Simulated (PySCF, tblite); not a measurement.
# C₄H₇ClGeSi: geometry, infrared bands and NMR shifts

Aim: predict the infrared bands and NMR shifts of C₄H₇ClGeSi (`ClC1=C[SiH2][GeH2][CH]=C1`).

The runs use tblite 0.8.0 and PySCF 2.14.0, with density-fitted response routines of our own; the level of theory stands in each step. All values are computed, except where a source is named. Atoms are numbered from 0 throughout.

## 1. Starting geometry

14 atoms, charge 0, multiplicity 1; geometry from: force field or distance geometry start.

Bonds of the start (Å): Cl0–C1 1.77, C1–C2 1.33, C2–Si3 1.85, Si3–Ge4 2.26, Ge4–C5 1.91, C5–C6 1.35, C6–C1 1.49, C2–H7 1.09, Si3–H8 1.48, Si3–H9 1.46, Ge4–H10 1.55, Ge4–H11 1.55, C5–H12 1.08, C6–H13 1.09.

## 2. Optimising the geometry with GFN2-xTB

The job: settings as JSON, then the geometry in Å.

```
{"job": {"kind": "relax", "xc": "GFN2-xTB", "basis": "xTB"}, "charge": 0, "multiplicity": 1}
Cl     3.186400     1.092100     0.402200
C      1.511900     0.535300     0.295600
C      0.561500     1.463500     0.334300
Si    -1.254200     1.133900     0.324600
Ge    -1.348200    -0.818300    -0.818200
C      0.247100    -1.630400    -0.162900
C      1.330800    -0.946400     0.253700
H      0.838600     2.516300     0.385500
H     -1.715100     0.904700     1.711200
H     -2.005300     2.193900    -0.340800
H     -2.608000    -1.648600    -0.467100
H     -1.217600    -0.541800    -2.342700
H      0.280300    -2.710300    -0.145900
H      2.191100    -1.544400     0.548500
```

Started as:

```console
$ OMP_NUM_THREADS=1 python probes_run.py task.json out
```

One launch serves the whole session: the jobs run in the order shown.

Standard output:

```text
step      E/eV     max force
  0    -551.53048    1.283
  1    -551.59829    0.624
  2    -551.64906    0.557
  3    -551.68429    0.604
  4    -551.73725    0.870
  5    -551.77512    0.660
  6    -551.79884    0.319
  7    -551.81222    0.262
  8    -551.82203    0.295
  9    -551.82938    0.267
 10    -551.83636    0.219
 11    -551.84191    0.210
 12    -551.84550    0.138
 13    -551.84787    0.121
 14    -551.84968    0.099
 15    -551.85120    0.105
 16    -551.85241    0.078
 17    -551.85333    0.084
 18    -551.85413    0.081
 19    -551.85492    0.071
 20    -551.85575    0.070
 21    -551.85658    0.078
 22    -551.85734    0.068
 23    -551.85807    0.076
 24    -551.85889    0.096
 25    -551.85987    0.096
 26    -551.86100    0.099
 27    -551.86219    0.103
 28    -551.86346    0.104
 29    -551.86493    0.122
 30    -551.86659    0.122
 31    -551.86821    0.096
 32    -551.86979    0.135
 33    -551.87173    0.150
 34    -551.87447    0.162
 35    -551.87781    0.157
 36    -551.88059    0.129
 37    -551.88252    0.099
 38    -551.88411    0.103
 39    -551.88576    0.109
 40    -551.88744    0.104
 41    -551.88887    0.087
 42    -551.89028    0.091
 43    -551.89220    0.138
 44    -551.89497    0.164
 45    -551.89882    0.210
 46    -551.90257    0.132
 47    -551.90567    0.116
 48    -551.90733    0.111
 49    -551.90964    0.112
 50    -551.91157    0.132
 51    -551.91340    0.098
 52    -551.91465    0.095
 53    -551.91560    0.082
 54    -551.91622    0.068
 55    -551.91679    0.060
 56    -551.91747    0.056
 57    -551.91815    0.064
 58    -551.91866    0.060
 59    -551.91909    0.050
 60    -551.91944    0.041
 61    -551.91975    0.037
 62    -551.92000    0.033
 63    -551.92017    0.030
 64    -551.92028    0.025
 65    -551.92037    0.021
 66    -551.92044    0.020
 67    -551.92050    0.026
 68    -551.92056    0.025
 69    -551.92061    0.015
 70    -551.92064    0.012
 71    -551.92067    0.012
 72    -551.92071    0.018
 73    -551.92075    0.018
 74    -551.92080    0.017
 75    -551.92084    0.015
 76    -551.92088    0.015
 77    -551.92092    0.015
 78    -551.92095    0.013
 79    -551.92097    0.010
```

Along the way: (not every step is listed)

| step | energy from step 0 (eV) | largest force (eV/Å) |
| --- | --- | --- |
| 0 | 0.0000 | 1.2835 |
| 1 | -0.0678 | 0.6241 |
| 2 | -0.1186 | 0.5566 |
| 3 | -0.1538 | 0.6038 |
| 4 | -0.2068 | 0.8700 |
| 5 | -0.2446 | 0.6599 |
| 6 | -0.2684 | 0.3192 |
| 7 | -0.2817 | 0.2616 |
| 8 | -0.2916 | 0.2950 |
| 14 | -0.3192 | 0.0991 |
| 20 | -0.3253 | 0.0704 |
| 26 | -0.3305 | 0.0987 |
| 32 | -0.3393 | 0.1350 |
| 38 | -0.3536 | 0.1028 |
| 44 | -0.3645 | 0.1636 |
| 50 | -0.3811 | 0.1319 |
| 56 | -0.3870 | 0.0556 |
| 62 | -0.3895 | 0.0332 |
| 68 | -0.3901 | 0.0253 |
| 74 | -0.3903 | 0.0172 |
| 75 | -0.3904 | 0.0146 |
| 76 | -0.3904 | 0.0153 |
| 77 | -0.3904 | 0.0148 |
| 78 | -0.3905 | 0.0128 |
| 79 | -0.3905 | 0.0096 |

Close pairs (by a distance rule), those that changed most:

| bond | before (Å) | after (Å) | change (Å) |
| --- | --- | --- | --- |
| Si3–Ge4 | 2.264 | 2.324 | +0.060 |
| Ge4–H11 | 1.555 | 1.510 | -0.045 |
| C1–C6 | 1.493 | 1.452 | -0.042 |
| Ge4–C5 | 1.906 | 1.947 | +0.041 |
| Ge4–H10 | 1.549 | 1.510 | -0.039 |
| C2–Si3 | 1.845 | 1.876 | +0.030 |
| Si3–H8 | 1.479 | 1.467 | -0.012 |
| C5–C6 | 1.348 | 1.338 | -0.010 |

The next job starts from the end point, and lists it.

## 3. Vibrational analysis with GFN2-xTB

The job: settings as JSON, then the geometry in Å.

```
{"job": {"kind": "ir", "xc": "GFN2-xTB", "basis": "xTB"}, "charge": 0, "multiplicity": 1}
Cl     3.108053     0.898256     0.976040
C      1.474305     0.476313     0.481945
C      0.536823     1.420344     0.606013
Si    -1.282304     1.294326     0.165710
Ge    -1.473652    -0.884179    -0.619387
C      0.344834    -1.562984    -0.461886
C      1.406415    -0.889919    -0.003748
H      0.859425     2.374133     1.003725
H     -2.078829     1.559178     1.368564
H     -1.594358     2.308113    -0.847347
H     -2.335133    -1.884731     0.113097
H     -1.862926    -1.131294    -2.056840
H      0.529379    -2.583939    -0.774556
H      2.367291    -1.394091     0.026505
```

Standard output:

```text
mode    cm-1     km/mol
  1      42.7      0.76
  2     144.1      0.05
  3     184.0      2.22
  4     230.8      2.64
  5     252.6      0.10
  6     306.9     28.36
  7     329.9     12.39
  8     391.4     11.33
  9     419.5     10.12
 10     469.1     18.75
 11     481.5      0.49
 12     554.7     27.28
 13     568.3     65.55
 14     583.4    200.36
 15     624.6     12.98
 16     690.3    202.50
 17     745.1     60.89
 18     773.1    298.05
 19     776.5    154.97
 20     812.8     27.43
 21     819.9      1.11
 22     874.6    161.49
 23     950.1      0.60
 24     983.7     48.10
 25    1213.8      6.25
 26    1257.3     42.29
 27    1352.5      7.16
 28    1592.0     58.77
 29    1615.9     62.73
 30    1900.5    405.62
 31    1952.5    483.41
 32    2214.5    398.72
 33    2219.6    197.44
 34    3010.2     25.81
 35    3025.9     42.57
 36    3041.3     14.24
```

The strongest bands and the atoms that carry them (share of the mass-weighted mode):

| cm⁻¹ | km/mol | atoms |
| --- | --- | --- |
| 583 | 200.4 | H9 25 %, H8 24 %, C5 16 % |
| 690 | 202.5 | H8 20 %, H9 20 %, H10 15 %, H11 15 % |
| 773 | 298.1 | C2 26 %, H9 17 %, H8 17 %, Si3 11 % |
| 875 | 161.5 | H11 46 %, H10 46 % |
| 1900 | 405.6 | H10 52 %, H11 47 % |
| 1952 | 483.4 | H11 52 %, H10 47 % |
| 2214 | 398.7 | H9 48 %, H8 48 % |
| 2220 | 197.4 | H8 49 %, H9 49 % |

## 4. Shielding tensors: PBE0/pcSseg-1

Same as in step 3 but for these lines:

```diff
@@ -1,2 +1,2 @@
-{"job": {"kind": "ir", "xc": "GFN2-xTB", "basis": "xTB"}, "charge": 0, "multiplicity": 1}
+{"job": {"kind": "nmr", "xc": "PBE0", "basis": "pcSseg-1"}, "charge": 0, "multiplicity": 1}
 Cl     3.108053     0.898256     0.976040
```

Method: GIAO PBE0/pcSseg-1 NMR shielding, non-relativistic, gas phase.

Standard output:

```text
coarse grid: 58168 points
cycle   1  E = -2982.2299357071  dE =  2.042e-01  |g| = 9.024e-01  |ddm| = 3.846e+00
cycle   2  E = -2982.1924887687  dE =  3.745e-02  |g| = 9.451e-01  |ddm| = 9.751e-01
cycle   3  E = -2982.2937625387  dE = -1.013e-01  |g| = 1.675e-01  |ddm| = 6.794e-01
cycle   4  E = -2982.2992814481  dE = -5.519e-03  |g| = 8.239e-02  |ddm| = 2.258e-01
cycle   5  E = -2982.3008466631  dE = -1.565e-03  |g| = 9.399e-03  |ddm| = 8.047e-02
cycle   6  E = -2982.3008673984  dE = -2.074e-05  |g| = 2.335e-03  |ddm| = 1.427e-02
cycle   7  E = -2982.3008684375  dE = -1.039e-06  |g| = 1.027e-03  |ddm| = 3.708e-03
final grid: 119152 points
cycle   8  E = -2982.3008721660  dE =  4.907e-07  |g| = 1.701e-03  |ddm| = 3.072e-03
cycle   9  E = -2982.3008702048  dE =  1.961e-06  |g| = 3.128e-03  |ddm| = 4.645e-03
cycle  10  E = -2982.3008729547  dE = -2.750e-06  |g| = 2.189e-04  |ddm| = 3.108e-03
cycle  11  E = -2982.3008729666  dE = -1.181e-08  |g| = 2.290e-05  |ddm| = 2.588e-04
cycle  12  E = -2982.3008729667  dE = -1.310e-10  |g| = 6.437e-06  |ddm| = 3.382e-05
converged SCF energy = -2982.3008729667

GIAO shielding tensors (ppm)
atom      isotropic    diamagn.    paramagn.     s11        s22        s33       span
  0 Cl     566.085    1145.275    -579.190    331.061    396.025    971.168    640.107
  1 C       28.361     252.537    -224.176    -80.544     63.540    102.086    182.630
  2 C       69.735     258.783    -189.048    -29.261     69.094    169.372    198.633
  3 Si     441.257     880.211    -438.954    417.299    439.453    467.020     49.720
  4 Ge    1651.684    2756.669   -1104.986   1553.890   1684.216   1716.946    163.056
  5 C       45.026     261.537    -216.511    -81.469     40.637    175.911    257.380
  6 C       34.079     251.692    -217.613    -81.454     52.655    131.035    212.489
  7 H       25.359      29.136      -3.777     21.763     24.280     30.034      8.271
  8 H       27.226      27.629      -0.403     23.535     24.995     33.147      9.611
  9 H       27.223      27.636      -0.412     23.534     24.989     33.146      9.612
 10 H       27.772      29.004      -1.232     21.432     22.024     39.861     18.429
 11 H       27.784      29.029      -1.245     21.453     22.025     39.874     18.421
 12 H       24.720      30.805      -6.085     22.723     22.827     28.610      5.887
 13 H       24.657      30.035      -5.378     20.640     22.933     30.398      9.758
```

It took 60 s on 1 thread of Arm Neoverse N1, shared host; peak memory 1 GiB.

Shifts follow as δ = σ(reference) − σ, with reference shieldings (ppm) from runs at the same level and on the same kind of geometry: 1H TMS 31.72, 13C TMS 186.9, 29Si TMS 349.2, 73Ge GeMe4 1331, 35Cl HCl 950. The references are single molecules in the gas phase. Atoms listed in one row are averaged.

| atoms | environment | σ (ppm) | δ (ppm) |
| --- | --- | --- | --- |
| C1 | fully substituted alkene carbon | 28.4 | 158.6 |
| C6 | alkene CH | 34.1 | 152.8 |
| C5 | alkene CH | 45.0 | 141.9 |
| C2 | alkene CH | 69.7 | 117.2 |
| H13 | hydrogen on an alkene CH | 24.66 | 7.06 |
| H12 | hydrogen on an alkene CH | 24.72 | 7.00 |
| H7 | hydrogen on an alkene CH | 25.36 | 6.36 |
| H8, H9 | hydrogen on a silicon bonded to C, Ge, in a 6-membered ring | 27.22 | 4.49 |
| H10, H11 | hydrogen on a germanium bonded to C, Si, in a 6-membered ring | 27.78 | 3.94 |
| Cl0 | chlorine bonded to C | 566 | 384 |
| Si3 | silicon bonded to C, Ge, 2 H, in a 6-membered ring | 441.3 | -92.1 |
| Ge4 | germanium bonded to C, Si, 2 H, in a 6-membered ring | 1652 | -321 |

Charges from the same density, by scheme (e):

| atoms | Mulliken | IAO | Hirshfeld | ESP fit |
| --- | --- | --- | --- | --- |
| Cl0 | -0.09 | -0.06 | -0.04 | -0.10 |
| C1 | -0.28 | 0.02 | 0.03 | -0.03 |
| C2 | -0.27 | -0.44 | -0.16 | -0.23 |
| Si3 | 0.62 | 0.49 | 0.26 | 0.37 |
| Ge4 | 0.08 | 0.33 | 0.23 | 0.12 |
| C5 | -0.37 | -0.36 | -0.12 | -0.25 |
| C6 | 0.01 | -0.15 | -0.06 | -0.04 |

Mayer bond orders: Cl0–C1 1.07, C1–C2 1.81, C2–Si3 0.88, Si3–Ge4 0.90, Ge4–C5 0.84, C5–C6 1.84, C6–C1 1.06.

Ring of atoms C1, C2, Si3, Ge4, C5, C6: NICS(0) 1.3, NICS(1) -0.4, NICS(1)zz 5.8 ppm (means of both faces).

## 5. Summary of results

```
                                                              quantity                             value
                             strongest single infrared mode (GFN2-xTB)             1952 cm⁻¹, 483 km/mol
                                          zero-point energy (GFN2-xTB)                     53.5 kcal/mol
                                13C shifts against TMS (PBE0/pcSseg-1)    158.6, 152.8, 141.9, 117.2 ppm
1H shifts against TMS (PBE0/pcSseg-1, means over atoms taken as alike)  7.06, 7.00, 6.36, 4.49, 3.94 ppm
                               35Cl shifts against HCl (PBE0/pcSseg-1)                           384 ppm
                               29Si shifts against TMS (PBE0/pcSseg-1)                         -92.1 ppm
                             73Ge shifts against GeMe4 (PBE0/pcSseg-1)                          -321 ppm
```

**Reading.** The optimisation took 79 steps and gained 0.390 eV; among the close pairs (by a distance rule), Si3–Ge4 changed most, from 2.264 to 2.324 Å. All 36 modes are real, so the xTB geometry is a minimum. The strongest single mode, at 1952 cm⁻¹, moves mainly H11 and H10. Unscaled tight-binding wavenumbers are off by several per cent, some by more. Its intensities can rank the bands wrongly. At PBE0/pcSseg-1: The widest tensor belongs to Cl0: span 640 ppm, with a paramagnetic part of -579 ppm. Spin-orbit coupling is left out, which matters for shieldings and couplings at and beside the heavy atoms.
